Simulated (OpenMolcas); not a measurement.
# A workflow on C8H18O (di-tert-butyl ether)

Aim: a single-point energy (HF/ANO-S-MB), then a single-point energy (CASSCF(4,4)/ANO-S-VDZ), then a single-point energy (CASPT2(4,4)/ANO-S-VDZ) of C8H18O (di-tert-butyl ether). 

The calculation is run with OpenMolcas 26.06.

## Step 1: The system as given

C8H18O: 27 atoms, total charge 0, spin state singlet. SMILES: `CC(C)(C)OC(C)(C)C`. The shape is that of a GFN2-xTB optimisation. This is one conformer, not always the lowest.

Some bond lengths: C1–C2 1.537 Å, C2–C3 1.538 Å, C2–C4 1.532 Å, C2–O5 1.426 Å, O5–C6 1.426 Å, C6–C7 1.537 Å, C6–C8 1.538 Å, C6–C9 1.532 Å, C1–H10 1.087 Å, C1–H11 1.086 Å, C1–H12 1.086 Å, C3–H13 1.086 Å, C3–H14 1.087 Å, C3–H15 1.087 Å, C4–H16 1.087 Å, C4–H17 1.087 Å. Some angles: C1–C2–C3 108.4°, C1–C2–C4 108.6°, C1–C2–O5 102.4°, C3–C2–C4 109.9°, C3–C2–O5 111.9°, C4–C2–O5 115.1°, C2–O5–C6 126.5°, O5–C6–C7 102.4°, O5–C6–C8 111.9°, O5–C6–C9 115.2°.

## Step 2: The energy at HF/ANO-S-MB (run 1)

Contents of input.xyz:

```xyz
27

C     -0.438050    -1.247720    -2.235330
C     -0.156500    -1.035370    -0.739380
C      1.038330    -1.917430    -0.339080
C     -1.399400    -1.449060     0.054810
O      0.164490     0.353010    -0.682770
C      0.217170     1.164530     0.488460
C      0.976310     2.406610    -0.005050
C     -1.184620     1.601800     0.947280
C      0.985800     0.559350     1.666940
H     -1.266730    -0.617190    -2.545560
H     -0.684160    -2.286070    -2.438110
H      0.438150    -0.967150    -2.812760
H      1.157730    -1.976520     0.738220
H      0.890940    -2.925100    -0.719790
H      1.949830    -1.512870    -0.772240
H     -2.249110    -0.829850    -0.220050
H     -1.236990    -1.375980     1.126640
H     -1.636640    -2.484520    -0.178380
H      0.437240     2.855290    -0.834630
H      1.963030     2.117390    -0.356730
H      1.080640     3.137190     0.792110
H     -1.784720     1.866520     0.080280
H     -1.693780     0.819260     1.501380
H     -1.101480     2.474000     1.591060
H      1.978480     0.246460     1.353560
H      0.463480    -0.291020     2.096560
H      1.090560     1.314440     2.442560
```

Contents of step1.inp:

```
>>> EXPORT MOLCAS_PRINT=2
&GATEWAY
Coord = input.xyz
Basis = ANO-S-MB
Group = NoSym
&SEWARD
&SCF
PrOrbitals = 1 1
```

The run is started by

```
$ export MOLCAS_MEM=1860
$ pymolcas step1.inp > step1.log
```

Output, shortened:

```text
--- Start Module: gateway ---
[...]
--- Stop Module: gateway /rc=_RC_ALL_IS_WELL_ ---
--- Start Module: seward ---
[...]
      Basis functions           63
--- Stop Module: seward /rc=_RC_ALL_IS_WELL_ ---
[...]
--- Start Module: scf ---
[...]
       Convergence after  10 Iterations
[...]
::    Total SCF energy                               -387.5175145640
[...]
      Total spin, S                                     0.0000000000
[...]
      Total electronic charge=   74.000000
      Total            charge=   -0.000000
[...]
      Dipole Moment (debye):
      Origin of the operator (angstrom)=    0.0222    0.0476   -0.0923
                   X= -2.1186E-01               Y= -4.5618E-01               Z=  8.8068E-01           Total=  1.0142E+00
      Quadrupole Moment (debye*angstrom):
[...]
--- Stop Module: scf /rc=_RC_ALL_IS_WELL_ ---
[...]
```

Run time: 9.6 s. Hardware: 1 thread of Arm Neoverse V2, shared host; peak memory 0.4 GiB.

## Step 3: A single-point energy at CASSCF(4,4)/ANO-S-VDZ (RICD fitting) (run 2)

input.xyz is that of step 2.

Contents of step2.input:

```
&GATEWAY
Coord = input.xyz
Basis = ANO-S-MB
Group = NoSym
&SEWARD
&RASSCF
FileOrb = $CurrDir/step1.ScfOrb
Spin = 1
Nactel = 4 0 0
Inactive = 35
Ras2 = 4
OrbListing = Nothing
>>> COPY $Project.RunFile RUNFIL1
>>> COPY $Project.RasOrb INPORB
&GATEWAY
Coord = input.xyz
Basis = ANO-S-VDZ
Group = NoSym
RICD
&SEWARD
>>> COPY $Project.RunFile RUNFIL2
&EXPBAS
&RASSCF
FileOrb = $Project.ExpOrb
Spin = 1
Nactel = 4 0 0
Inactive = 35
Ras2 = 4
OrbListing = Nothing
```

The run is started by

```
$ export MOLCAS_MEM=1860
$ pymolcas step2.input > step2.log
```

Output, shortened:

```text
--- Start Module: gateway ---
[...]
--- Stop Module: gateway /rc=_RC_ALL_IS_WELL_ ---
[...]
      Basis functions           63
[...]
      Number of active orbitals                  4
[...]
      Spin quantum number                      0.0
[...]
      Active orbitals                            4
[...]
      Number of CSFs                            20
[...]
      Number of root(s) required                 1
[...]
 ###    WARNING: Large orbital rotation.                                     ###
 ###############################################################################
      Molecular orbital  39 of symmetry 1 MO space 2  weight is    0.493099
[...]
      Convergence after 16 iterations
[...]
      printout of CI-coefficients larger than  0.05 for root  1
      energy=    -387.562396
      conf/sym  1111     Coeff  Weight
             1  2200   0.98771 0.97557
             8  2002  -0.07833 0.00614
            10  udud   0.09147 0.00837
            12  0220  -0.07558 0.00571
      Natural orbitals and occupation numbers for root  1
      sym 1:   1.977734   1.973035   0.026141   0.023090
      ************************************************************************************************************************
      *                                                    Final results                                                     *
[...]
::    RASSCF root number  1 Total energy:   -387.56239613
[...]
      Basis functions          117
[...]
--- Start Module: expbas ---
[...]
--- Stop Module: expbas /rc=_RC_ALL_IS_WELL_ ---
--- Start Module: rasscf ---
[...]
      Convergence after 14 iterations
[...]
      Natural orbitals and occupation numbers for root  1
      sym 1:   1.974956   1.974688   0.026731   0.023625
      ************************************************************************************************************************
      *                                                    Final results                                                     *
[...]
::    RASSCF root number  1 Total energy:   -388.20616229
[...]
      Total electronic charge=   74.000000
      Total            charge=   -0.000000
[...]
      Dipole Moment (debye):
      Origin of the operator (angstrom)=    0.0222    0.0476   -0.0923
                   X= -3.4665E-01               Y= -7.4513E-01               Z=  1.4385E+00           Total=  1.6567E+00
      Quadrupole Moment (debye*angstrom):
[...]
--- Stop Module: rasscf /rc=_RC_ALL_IS_WELL_ ---
[...]
```

Wall time 19 s (1 thread of Arm Neoverse V2, shared host); peak memory 0.4 GiB.

## Step 4: A single-point energy at CASPT2(4,4)/ANO-S-VDZ (RICD fitting, ipea shift 0.25 Eh, pt2 variant SS) (run 3)

input.xyz is that of step 3.

Contents of step3.input:

```
>>> EXPORT MOLCAS_PRINT=2
&GATEWAY
COORD=input.xyz
BASIS=ANO-S-VDZ
GROUP=NoSym
RICD
&SEWARD
&RASSCF
FILEORB=$CurrDir/step2.RasOrb
SPIN=1
NACTEL=4 0 0
INACTIVE=35
RAS2=4
ORBLISTING=Nothing
&CASPT2
IMAGINARY=0.2
```

The run is started by

```
$ export MOLCAS_MEM=1860
$ pymolcas step3.input > step3.log
```

Output, shortened:

```text
--- Start Module: gateway ---
[...]
--- Stop Module: gateway /rc=_RC_ALL_IS_WELL_ ---
[...]
      Basis functions          117
[...]
--- Start Module: rasscf ---
[...]
      Number of active orbitals                  4
[...]
      Spin quantum number                      0.0
[...]
      Active orbitals                            4
[...]
      Number of CSFs                            20
[...]
      Number of root(s) required                 1
[...]
      Convergence after  4 iterations
[...]
      printout of CI-coefficients larger than  0.05 for root  1
      energy=    -388.206162
      conf/sym  1111     Coeff  Weight
             1  2200   0.98743 0.97503
             8  2002  -0.07787 0.00606
            10  udud   0.09003 0.00811
            12  0220  -0.08232 0.00678
      Natural orbitals and occupation numbers for root  1
      sym 1:   1.974957   1.974689   0.026730   0.023624
      ************************************************************************************************************************
      *                                                    Final results                                                     *
[...]
::    RASSCF root number  1 Total energy:   -388.20616229
[...]
      Total electronic charge=   74.000000
      Total            charge=   -0.000000
[...]
      Dipole Moment (debye):
      Origin of the operator (angstrom)=    0.0222    0.0476   -0.0923
                   X= -3.4665E-01               Y= -7.4514E-01               Z=  1.4385E+00           Total=  1.6567E+00
      Quadrupole Moment (debye*angstrom):
[...]
--- Stop Module: rasscf /rc=_RC_ALL_IS_WELL_ ---
[...]
--- Start Module: caspt2 ---
[...]
      E2 (Variational):          -0.7473351787
      Total energy:            -388.9534974732
[...]
      Reference weight:           0.77808
[...]
::    CASPT2 Root  1     Total energy:   -388.95349747
[...]
--- Stop Module: caspt2 /rc=_RC_ALL_IS_WELL_ ---
[...]
```

Run time: 10 s. Hardware: 1 thread of Arm Neoverse V2, shared host; peak memory 0.081 GiB.

## Step 5: Results

```
                                                    quantity          value
                            run 1, HF/ANO-S-MB: total energy  -387.51751 Eh
                           run 1, HF/ANO-S-MB: dipole moment         1.01 D
                             run 1, HF/ANO-S-MB: HOMO energy      -12.77 eV
                             run 1, HF/ANO-S-MB: LUMO energy        8.49 eV
                           run 1, HF/ANO-S-MB: HOMO–LUMO gap       21.26 eV
                  run 2, CASSCF(4,4)/ANO-S-VDZ: total energy  -388.20616 Eh
run 2, CASSCF(4,4)/ANO-S-VDZ: dipole moment (CASSCF density)         1.66 D
                  run 3, CASPT2(4,4)/ANO-S-VDZ: total energy  -388.95350 Eh
run 3, CASPT2(4,4)/ANO-S-VDZ: dipole moment (CASSCF density)         1.66 D
```

**Reading.** Mulliken charges (run 1, HF/ANO-S-MB) run from -0.65 on C3 to +0.24 on C2; they depend strongly on the basis. Mulliken charges (run 2, CASSCF(4,4)/ANO-S-VDZ) run from -0.59 on O5 to +0.31 on C6; they depend strongly on the basis.
